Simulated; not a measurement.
# YZnC2N2: a trial structure relaxed, part 3 of 4

Where does this trial cell of YZnC2N2 go when cell and atoms are let free?

DFT PBE, scalar-relativistic, plane waves, PAW. The steps go on from the part before.

## (5) Another rough relaxation

The end of the coarse run is made exact in the group found at a tolerance of 0.06 Å and reduced to its primitive cell.

The input, input.yaml:

```yaml
crystal:
  lattice:
    - [3.1909037295, -1.6839868979, 0.0]
    - [3.1909037295, 1.6839868979, 0.0]
    - [-0.0935160725, 0.0, 9.5252835156]
  atoms:
    - { symbol: "Y", position: [0.5, 0.5, 0.5] }
    - { symbol: Zn, position: [0.0, 0.0, 0.0] }
    - { symbol: C, position: [0.000314363, 0.000314363, 0.1943045347] }
    - { symbol: C, position: [0.999685637, 0.999685637, 0.8056954653] }
    - { symbol: "N", position: [0.0009415545, 0.0009415545, 0.3202539793] }
    - { symbol: "N", position: [0.9990584455, 0.9990584455, 0.6797460207] }
basis:
  ecutwfc: 420
kpoints:
  mp_grid: { grid: [6, 6, 2] }
hamiltonian:
  xc: pbe
scf:
  occupations: { method: gaussian, width: 0.1 }
  lower_state_search: "off"
output:
  forces: true
  stress: true
  eigenvalues: true
relax:
  adjacent_minimum: "off"
  f_tol: 0.04
  max_steps: 70
  cell: { stress_tol: 0.4 }
```

Launch:

```console
$ dft run input.yaml --threads 1 --pin off --max-ram 2560MiB --backend cpu --events-out ev --progress --plain --runs-dir out
```

Standard output:

```text
Warning: RAYON_NUM_THREADS=1 ignored (pool sized by the plan → 1); use --threads N
Engine: dft, x86_64-unknown-linux-gnu
Pseudopotentials: kind: paw
Pseudopotential: Y, paw, valence charge 11, recommended cutoff 420 eV (normal), Y.paw
Pseudopotential: Zn, paw, valence charge 12, recommended cutoff 420 eV (normal), Zn.paw
Pseudopotential: C, paw, valence charge 4, recommended cutoff 420 eV (normal), C.paw
Pseudopotential: N, paw, valence charge 5, recommended cutoff 420 eV (normal), N.paw
Functional definition: PBE
  parameter kappa = 0.804
  parameter beta = 0.06672455060314922
  exchange = pbe_x(kappa = kappa, mu = beta*pi^2/3)
  correlation = pbe_c(beta = beta)
Crystal: 6 atoms, lattice volume = 102.367 Å³
Basis set: ecut = 420 eV, 1957 PW (Γ), exchange–correlation on 50×50×128 points (8 copies of the dense FFT grid, shifted against one another)
Bands: 27, of which v1, the nominal top of the filled ones, is band 21 counted from 1 (20 counted from 0)
Symmetry: 4 space group operations
Space group: C2/m (ITA 12), of the structure as read, at distance tolerance 4.7e-5 Å
k-points: 26 of 72
Non-local potential: Y, projectors of the file, l = 0: 3, l = 1: 2, l = 2: 2, l = 3: 1
Non-local potential: Zn, projectors of the file, l = 0: 2, l = 1: 2, l = 2: 3, l = 3: 1
Non-local potential: C, projectors of the file, l = 0: 2, l = 1: 2, l = 2: 1
Non-local potential: N, projectors of the file, l = 0: 2, l = 1: 2, l = 2: 1
PAW form: soft (Blöchl's): semilocal exchange-correlation on the pseudo side does not see the compensation charge
PAW one-centre angular grid: Y, 590 points (default); XC on 64 Gauss nodes
PAW one-centre angular grid: Zn, 590 points (default); XC on 64 Gauss nodes
PAW one-centre angular grid: C, 110 points (default); XC on 64 Gauss nodes
PAW one-centre angular grid: N, 110 points (default); XC on 64 Gauss nodes
Initial density: superposition of atomic densities (neutral atoms: chi_scale 0, normalization atom), corrected by the library's trained network
Initial wavefunctions: pseudopotential atomic-orbital guess
Functional: x = pbe(κ = 0.804, μ = 0.2195149727645171), c = pbe(β = 0.06672455060314922)
SCF iter   1: F=—  HF=-8436.861315 eV  |F-HF|=—  |Δ(HF+E_count)|=         —  Δρ=1.31e-2  dr2=9.39e-1  ethr=1.77e-3  ⟨swp⟩=6.0  Hψ=3222  notcnv=0
preconditioner: auto → LDOS  [insulator: Δε(μ)=0.191 eV  Ē_g=10.561 eV  σ=0.100 eV  W_gap=0.81  n_scr=24 (ndim 8)  ℏωp=21.1 eV  f_vac=0.020  D(μ)=0.48/eV (n_scr^D=2)  ε∞_Penn≈5.0  β→1.0]
SCF iter   2: F=—  HF=-8436.877175 eV  |F-HF|=—  |Δ(HF+E_count)|=   1.59e-2  Δρ=1.33e-2  dr2=1.20e0  ethr=1.77e-3  ⟨swp⟩=2.5  Hψ=1389  notcnv=0  defer=48
SCF iter   3: F=—  HF=-8436.721331 eV  |F-HF|=—  |Δ(HF+E_count)|=   1.56e-1  Δρ=2.18e-3  dr2=8.39e-3  ethr=1.77e-3  ⟨swp⟩=2.1  Hψ=1084  notcnv=0  defer=44
SCF iter   4: F=—  HF=-8436.720848 eV  |F-HF|=—  |Δ(HF+E_count)|=   4.83e-4  Δρ=1.40e-3  dr2=1.40e-3  ethr=2.05e-5  ⟨swp⟩=2.0  Hψ=1264  notcnv=0  defer=42
SCF iter   5: F=—  HF=-8436.720341 eV  |F-HF|=—  |Δ(HF+E_count)|=   5.07e-4  Δρ=4.16e-4  dr2=1.01e-4  ethr=3.41e-6  ⟨swp⟩=2.0  Hψ=963  notcnv=0  defer=42
SCF iter   6: F=—  HF=-8436.720354 eV  |F-HF|=—  |Δ(HF+E_count)|=   1.28e-5  Δρ=1.43e-4  dr2=2.75e-5  ethr=2.46e-7  ⟨swp⟩=2.0  Hψ=1069  notcnv=0  defer=42
SCF iter   7: F=—  HF=-8436.720653 eV  |F-HF|=—  |Δ(HF+E_count)|=   2.99e-4  Δρ=3.79e-5  dr2=1.44e-6  ethr=6.72e-8  ⟨swp⟩=2.0  Hψ=1048  notcnv=0  defer=42
SCF iter   8: F=-8436.720654 eV  HF=-8436.720654 eV  |F-HF|=1.48e-7  |Δ(HF+E_count)|=   1.57e-6  Δρ=1.15e-5  dr2=8.54e-8  ethr=2.44e-10  ⟨swp⟩=8.8  Hψ=3434  notcnv=0
SCF 1 converged in 8 iterations: F = -8436.720654 eV  dr2 = 8.54e-8
relax step   1: F+E_penalty+E_count = -8436.72065428 eV  Δ(F+E_penalty+E_count) = +0.000e0 eV  max|allowed force component| = 3.069e-1 eV/Å  Δτ_max = 0.0000 Å  P = -0.473 GPa  Ω = 102.367 Å³  (8 SCF iters, dr2 threshold 1.00e-7 eV, accepted)
Crystal: 6 atoms, lattice volume = 100.600 Å³
Basis set: ecut = 420 eV, 1935 PW (Γ), exchange–correlation on 50×50×128 points (8 copies of the dense FFT grid, shifted against one another)
Initial density: handed on by an earlier stage of this run
Initial wavefunctions: those handed on with the density
iter 1 solved again at ethr=5.71e-6 eV; its pass at ethr=3.10e-3 eV (dr2=2.34e-3 eV) is discarded
SCF iter   1: F=—  HF=-8436.730471 eV  |F-HF|=—  |Δ(HF+E_count)|=         —  Δρ=2.40e-3  dr2=2.51e-3  ethr=5.71e-6  ⟨swp⟩=2.2  Hψ=4293  notcnv=0
preconditioner: auto → LDOS  [metal: Δε(μ)=0.087 eV  Ē_g=10.354 eV  σ=0.100 eV  W_gap=0.45  n_scr=24 (ndim 8)  ℏωp=21.3 eV  f_vac=0.011  D(μ)=1.54/eV (n_scr^D=4)  β→1.0]
SCF iter   2: F=—  HF=-8436.730330 eV  |F-HF|=—  |Δ(HF+E_count)|=   1.41e-4  Δρ=1.13e-3  dr2=1.23e-3  ethr=5.71e-6  ⟨swp⟩=2.0  Hψ=1125  notcnv=0
SCF iter   3: F=—  HF=-8436.730178 eV  |F-HF|=—  |Δ(HF+E_count)|=   1.52e-4  Δρ=6.32e-4  dr2=3.44e-4  ethr=3.00e-6  ⟨swp⟩=2.0  Hψ=1117  notcnv=0
SCF iter   4: F=—  HF=-8436.730345 eV  |F-HF|=—  |Δ(HF+E_count)|=   1.67e-4  Δρ=1.87e-4  dr2=3.45e-5  ethr=8.39e-7  ⟨swp⟩=2.0  Hψ=986  notcnv=0
SCF iter   5: F=—  HF=-8436.730339 eV  |F-HF|=—  |Δ(HF+E_count)|=   6.08e-6  Δρ=4.46e-5  dr2=1.40e-6  ethr=8.41e-8  ⟨swp⟩=2.0  Hψ=1075  notcnv=0
SCF iter   6: F=-8436.730339 eV  HF=-8436.730339 eV  |F-HF|=1.11e-7  |Δ(HF+E_count)|=   4.02e-7  Δρ=1.12e-5  dr2=1.08e-7  ethr=1.46e-9  ⟨swp⟩=7.0  Hψ=3319  notcnv=0
SCF 2 converged in 6 iterations: F = -8436.730339 eV  dr2 = 1.08e-7
relax step   2: F+E_penalty+E_count = -8436.73033949 eV  Δ(F+E_penalty+E_count) = -9.685e-3 eV  max|allowed force component| = 2.137e-1 eV/Å  Δτ_max = 0.0125 Å  P = +0.057 GPa  Ω = 100.600 Å³  energy of the carried Pulay correction = +3.328e-3 eV  (6 SCF iters, dr2 threshold 6.00e-7 eV, accepted)
Crystal: 6 atoms, lattice volume = 100.872 Å³
Basis set: ecut = 420 eV, 1939 PW (Γ), exchange–correlation on 50×50×128 points (8 copies of the dense FFT grid, shifted against one another)
iter 1 solved again at ethr=4.77e-6 eV; its pass at ethr=3.10e-3 eV (dr2=1.96e-3 eV) is discarded
SCF iter   1: F=—  HF=-8436.730740 eV  |F-HF|=—  |Δ(HF+E_count)|=         —  Δρ=8.12e-4  dr2=1.87e-3  ethr=4.77e-6  ⟨swp⟩=2.0  Hψ=3712  notcnv=0
preconditioner: auto → LDOS  [metal: Δε(μ)=0.079 eV  Ē_g=10.351 eV  σ=0.100 eV  W_gap=0.41  n_scr=24 (ndim 8)  ℏωp=21.2 eV  f_vac=0.014  D(μ)=1.46/eV (n_scr^D=4)  β→1.0]
SCF iter   2: F=—  HF=-8436.730681 eV  |F-HF|=—  |Δ(HF+E_count)|=   5.88e-5  Δρ=8.11e-4  dr2=7.39e-4  ethr=4.56e-6  ⟨swp⟩=2.0  Hψ=1119  notcnv=0
SCF iter   3: F=—  HF=-8436.730540 eV  |F-HF|=—  |Δ(HF+E_count)|=   1.41e-4  Δρ=3.28e-4  dr2=8.76e-5  ethr=1.80e-6  ⟨swp⟩=2.0  Hψ=1117  notcnv=0
SCF iter   4: F=—  HF=-8436.730751 eV  |F-HF|=—  |Δ(HF+E_count)|=   2.10e-4  Δρ=9.08e-5  dr2=1.02e-5  ethr=2.14e-7  ⟨swp⟩=2.0  Hψ=1002  notcnv=0
SCF iter   5: F=-8436.730749 eV  HF=-8436.730749 eV  |F-HF|=1.92e-8  |Δ(HF+E_count)|=   1.74e-6  Δρ=2.00e-5  dr2=3.46e-7  ethr=1.46e-9  ⟨swp⟩=5.2  Hψ=3495  notcnv=0
SCF 3 converged in 5 iterations: F = -8436.730749 eV  dr2 = 3.46e-7
relax step   3: F+E_penalty+E_count = -8436.73074875 eV  Δ(F+E_penalty+E_count) = -4.093e-4 eV  max|allowed force component| = 7.235e-3 eV/Å  Δτ_max = 0.0020 Å  P = -0.103 GPa  Ω = 100.872 Å³  energy of the carried Pulay correction = +2.813e-3 eV  (5 SCF iters, dr2 threshold 6.00e-7 eV, accepted)
Basis set: ecut = 420 eV, 1939 PW (Γ), exchange–correlation on 48×48×128 points (8 copies of the dense FFT grid, shifted against one another)
Initial wavefunctions: pseudopotential atomic-orbital guess (no wavefunctions were taken with the density)
iter 1 solved again at ethr=2.04e-7 eV; its pass at ethr=3.10e-3 eV (dr2=8.38e-5 eV) is discarded
SCF iter   1: F=—  HF=-8436.728173 eV  |F-HF|=—  |Δ(HF+E_count)|=         —  Δρ=1.13e-4  dr2=1.26e-6  ethr=2.04e-7  ⟨swp⟩=3.2  Hψ=5159  notcnv=0
preconditioner: auto → LDOS  [metal: Δε(μ)=0.072 eV  Ē_g=10.350 eV  σ=0.100 eV  W_gap=0.38  n_scr=24 (ndim 8)  ℏωp=21.2 eV  f_vac=0.013  D(μ)=1.54/eV (n_scr^D=4)  β→1.0]
SCF iter   2: F=—  HF=-8436.728496 eV  |F-HF|=—  |Δ(HF+E_count)|=   3.23e-4  Δρ=2.53e-5  dr2=4.86e-7  ethr=3.07e-9  ⟨swp⟩=2.0  Hψ=1147  notcnv=0
SCF iter   3: F=—  HF=-8436.728496 eV  |F-HF|=—  |Δ(HF+E_count)|=   2.73e-8  Δρ=2.40e-5  dr2=4.39e-7  ethr=1.18e-9  ⟨swp⟩=2.0  Hψ=1127  notcnv=0
SCF iter   4: F=—  HF=-8436.728496 eV  |F-HF|=—  |Δ(HF+E_count)|=   1.34e-7  Δρ=4.86e-6  dr2=2.34e-8  ethr=1.07e-9  ⟨swp⟩=2.0  Hψ=980  notcnv=0
SCF iter   5: F=-8436.728496 eV  HF=-8436.728496 eV  |F-HF|=2.06e-9  |Δ(HF+E_count)|=   3.45e-9  Δρ=1.72e-6  dr2=1.93e-9  ethr=9.37e-12  ⟨swp⟩=3.2  Hψ=2851  notcnv=0
SCF 4 converged in 5 iterations: F = -8436.728496 eV  dr2 = 1.93e-9
relax step   4: F+E_penalty+E_count = -8436.72849610 eV  Δ(F+E_penalty+E_count) = +2.253e-3 eV  max|allowed force component| = 7.838e-3 eV/Å  Δτ_max = 0.0000 Å  P = -0.141 GPa  Ω = 100.872 Å³  stress off target by 2.69e-1 GPa  SCF on the basis re-selected at this cell (its energy is not comparable with the rows above)  (5 SCF iters)
basis re-selected at this cell: Δ(F+E_penalty+E_count) = +2.253e-3 eV, ΔP = -0.038 GPa vs the last step (what re-selecting the basis moved, of the pressure what is left beyond the Pulay correction that the steps carried, after the strain that the cell walked since its last selection, with what the two solves' SCF thresholds leave and, on support functions, any second-order correction that the steps lacked; it is no measure of the basis error at this ecutwfc). The dense FFT grid was sized anew with the basis: this SCF ran on 24×24×64 points, the steps before it on 25×25×64, so part of this shift can come from that change (see relax.cell in the input reference). This SCF's stress stands 2.69e-1 GPa from its target on what of the cell is left free (relax.cell.stress_tol is 4.00e-1 GPa) and its largest allowed force component is 7.84e-3 eV/Å (relax.f_tol is 4.00e-2 eV/Å): within both
SCF converged after 5 iterations
Free energy (F): -8436.728496 eV
Harris-Foulkes:  -8436.728496 eV  (|F-HF|=2.06e-9)
Internal energy: -8436.720811 eV  (E = F + TS)
E sigma→0 (E₀):  -8436.724653 eV
Entropy (-TS):   -0.007685 eV (-1.281 meV/atom)
Fermi energy:    6.791355 eV
--- Per-component energies (eV) ---
  E_band       = -217.654450
  E_kinetic    = 865.677677
  E_local      = -3503.469279  (includes V_loc(G=0)·N_el)
  E_nonlocal   = 807.863364
  E_hartree    = 1310.086252
  E_xc         = -521.926774
  E_vxc        = -515.837938  (∫ρ·V_xc dr)
  E_paw        = -5100.641654  (= ΣΔE_a)
  E_vpaw       = -492.058829  (= ΣTr[D̂ρ^β])
  E_aug_tail   = -0.000123  (compensation charges beyond the density's cutoff)
  E_ewald      = -2294.310273
  E_smearing   = -0.007685  (= −TS)
  E_closure    = 0.000000  (closes the sum)
  Σ components = -8436.728496   (vs F -8436.728496, Δ=0.00e0)
--- Forces (eV/Å), atoms counted from 1 ---
  atom   1  Y      0.00000000     0.00000000    -0.00000000
  atom   2  Zn    -0.00000000     0.00000000     0.00000000
  atom   3  C      0.00178205     0.00000000    -0.00783766
  atom   4  C     -0.00178205    -0.00000000     0.00783766
  atom   5  N     -0.00156161     0.00000000    -0.00062694
  atom   6  N      0.00156161    -0.00000000     0.00062694
  max |Σ_I F_I| component: 2.17e-19 eV/Å
--- Stress (GPa, compression-positive) ---
       -0.063898       0.000000       0.020312
        0.000000      -0.093950      -0.000000
        0.020312      -0.000000      -0.266498
  P = ⅓ Tr σ = -0.1414 GPa (-1.414 kbar)
--- Band table (eV; the first three rows and the last of 26) ---
  k-point 0: bands = ["-36.3643", "-16.7039", "-16.1523", "-16.0352", "-12.7505", "-12.4637", "-4.2424", "-2.1257", "-1.9818", "-1.3970", "-1.3859", "-1.2237", "-1.1766", "-0.4055", "0.6351", "1.3548", "1.7249", "1.7902", "1.9295", "5.5924", "7.7319", "8.5159", "8.5697", "8.8055", "9.1346", "9.3605", "9.4818"]
  k-point 1: bands = ["-36.3643", "-16.7040", "-16.1523", "-16.0352", "-12.7391", "-12.4764", "-4.0819", "-2.9459", "-1.3969", "-1.3821", "-1.2246", "-1.1766", "-1.0881", "-0.1001", "0.0430", "1.2374", "1.7816", "1.8628", "1.9385", "5.6542", "7.7302", "8.0796", "8.5978", "8.8054", "8.9533", "9.8158", "10.0146"]
  k-point 2: bands = ["-36.3467", "-16.6382", "-16.3565", "-16.0741", "-12.6407", "-12.4756", "-4.1058", "-2.2064", "-1.7407", "-1.4205", "-1.4026", "-1.2073", "-1.1712", "-0.2009", "0.5541", "1.2288", "1.3283", "1.6271", "1.8399", "5.9572", "7.7362", "8.0882", "8.4570", "8.4914", "9.2785", "9.3677", "9.7778"]
  k-point 25: bands = ["-36.3178", "-16.6100", "-16.5055", "-16.2430", "-12.5598", "-12.3365", "-3.7945", "-2.5773", "-1.5912", "-1.4090", "-1.2801", "-1.0742", "-0.7199", "0.0831", "0.4271", "0.5502", "0.9806", "1.1386", "1.6435", "5.1944", "7.2209", "7.5485", "7.6325", "8.6114", "9.6917", "10.9931", "11.1401"]
--- Relaxed structure (3 steps of the walk, 3 accepted, 1 SCFs on fresh bases) ---
  F+E_penalty+E_count = -8436.72849610 eV   max|allowed force component| = 7.838e-3 eV/Å   (the final SCF, on the basis selected at the relaxed cell)
  cell:  # Å, volume = 100.8715 Å³
    - [3.135062073504804, -1.6999914467832673, 0.004459253502602965]
    - [3.135062073504804, 1.6999914467832673, 0.004459253502602965]
    - [-0.07856803574482456, 1.7254693197206813e-33, 9.4632560478025]
  atoms:
    - { symbol: Y, position: [0.5, 0.5, 0.5] }
    - { symbol: Zn, position: [2.5316635325986545e-20, 2.5316635325986545e-20, -1.1382361172870878e-20] }
    - { symbol: C, position: [-1.1418990215394074e-5, -1.1418990215394074e-5, 0.19456670928607808] }
    - { symbol: C, position: [1.0000114189902156, 1.0000114189902156, 0.805433290713922] }
    - { symbol: N, position: [0.00036869914019489617, 0.00036869914019489617, 0.32167671914613966] }
    - { symbol: N, position: [0.9996313008598052, 0.9996313008598052, 0.6783232808538603] }
```

Wall time 13 s (1 thread of AMD EPYC 7R13 (Zen 3), shared host); peak memory 0.46 GiB.

The steps of the relaxation:

| step | E - E(step 1) (eV/cell) | largest force component (eV/Å) | pressure (GPa) | volume (Å³) |
| --- | --- | --- | --- | --- |
| 1 | 0.0000 | 0.3069 | -0.47 | 102.37 |
| 2 | -0.0097 | 0.2137 | 0.06 | 100.60 |
| 3 | -0.0101 | 0.0072 | -0.10 | 100.87 |
| 4 | -0.0078 | 0.0078 | -0.14 | 100.87 |

Step 1 is the start. Step 4 repeats the geometry before it on a plane-wave basis chosen anew for that cell, so its energy need not be comparable with the rows above.

Lengths and angles in the start's conventional setting:

|  | before | after | change |
| --- | --- | --- | --- |
| a (Å) | 6.382 | 6.270 | -1.7 % |
| b (Å) | 3.368 | 3.400 | +1.0 % |
| c (Å) | 9.526 | 9.464 | -0.7 % |
| β (°) | 90.56 | 90.39 | -0.2 % |
| volume (Å³/atom) | 17.06 | 16.81 | -1.5 % |
| shortest distance (Å) | 1.200 | 1.203 | +0.3 % |
| space group (0.01 Å) | C2/m | C2/m | same |

The run keeps the 4 symmetry operations of the start, so it could not have lowered the symmetry.

## (6) Spin check on a coarse mesh

The input, input.yaml:

```yaml
crystal:
  lattice:
    - [3.1350652449, -1.6999914468, 0.0]
    - [3.1350652449, 1.6999914468, 0.0]
    - [-0.0651076119, 0.0, 9.4633582285]
  atoms:
    - { symbol: "Y", position: [0.5, 0.5, 0.5] }
    - { symbol: Zn, position: [0.0, 0.0, 0.0] }
    - { symbol: C, position: [0.999988581, 0.999988581, 0.1945667093], spin: 1.0 }
    - { symbol: C, position: [1.1419e-05, 1.1419e-05, 0.8054332907], spin: 1.0 }
    - { symbol: "N", position: [0.0003686991, 0.0003686991, 0.3216767191], spin: 1.0 }
    - { symbol: "N", position: [0.9996313009, 0.9996313009, 0.6783232809], spin: 1.0 }
basis:
  ecutwfc: 420
kpoints:
  mp_grid: { grid: [6, 6, 2] }
hamiltonian:
  xc: pbe
scf:
  occupations: { method: gaussian, width: 0.1 }
  lower_state_search: "off"
output:
  forces: true
  stress: true
  eigenvalues: true
  populations: true
magnetization:
  spin_polarized: true
```

Launch:

```console
$ dft run input.yaml --threads 1 --pin off --max-ram 2560MiB --backend cpu --events-out ev --progress --plain --runs-dir out
```

Standard output (excerpt; [...] marks lines left out):

```text
[...]
SCF converged after 17 iterations
Magnetization: 0.0000 μB (20.5000 up, 20.5000 down)
Absolute magnetization: 0.0000 μB (∫|ρ↑−ρ↓|, with the PAW one-centre terms)
Spin contamination: 0.0000 ħ² per cell (⟨S²⟩ above its minimum at these occupations)
[...]
        0.020027       0.000000      -0.266686
  P = ⅓ Tr σ = -0.1415 GPa (-1.415 kbar)
--- Band table (eV; the first three rows and the last of 52) ---
[...]
--- Löwdin populations: 6 sites ---
  site symbol       q [e]    m [muB]
     0      Y     10.3394     0.0000
     1     Zn     10.6556    -0.0000
     2      C      4.3917     0.0000
     3      C      4.3917     0.0000
     4      N      5.3200    -0.0000
     5      N      5.3200    -0.0000
  spilling = 0.014184 (of n_electrons = 41.000000)
```

It took 11 s on 1 thread of AMD EPYC 7R13 (Zen 3), shared host; peak memory 0.47 GiB.

Per atom:

| atom | Löwdin electrons |
| --- | --- |
| Y1 | 10.34 |
| Zn2 | 10.66 |
| C3 | 4.39 |
| C4 | 4.39 |
| N5 | 5.32 |
| N6 | 5.32 |

The Löwdin counts miss 0.58 of the 41 electrons, which the atomic orbitals do not span, so they are no charges.

The same cell is solved with trial moments on C and N. The largest site moment that stays is 0.00 μB and the cell's total 0.00 μB. The workflow keeps spin only above 0.25 μB on a site, so the next run goes without spin.

[end of part 3 of 4]
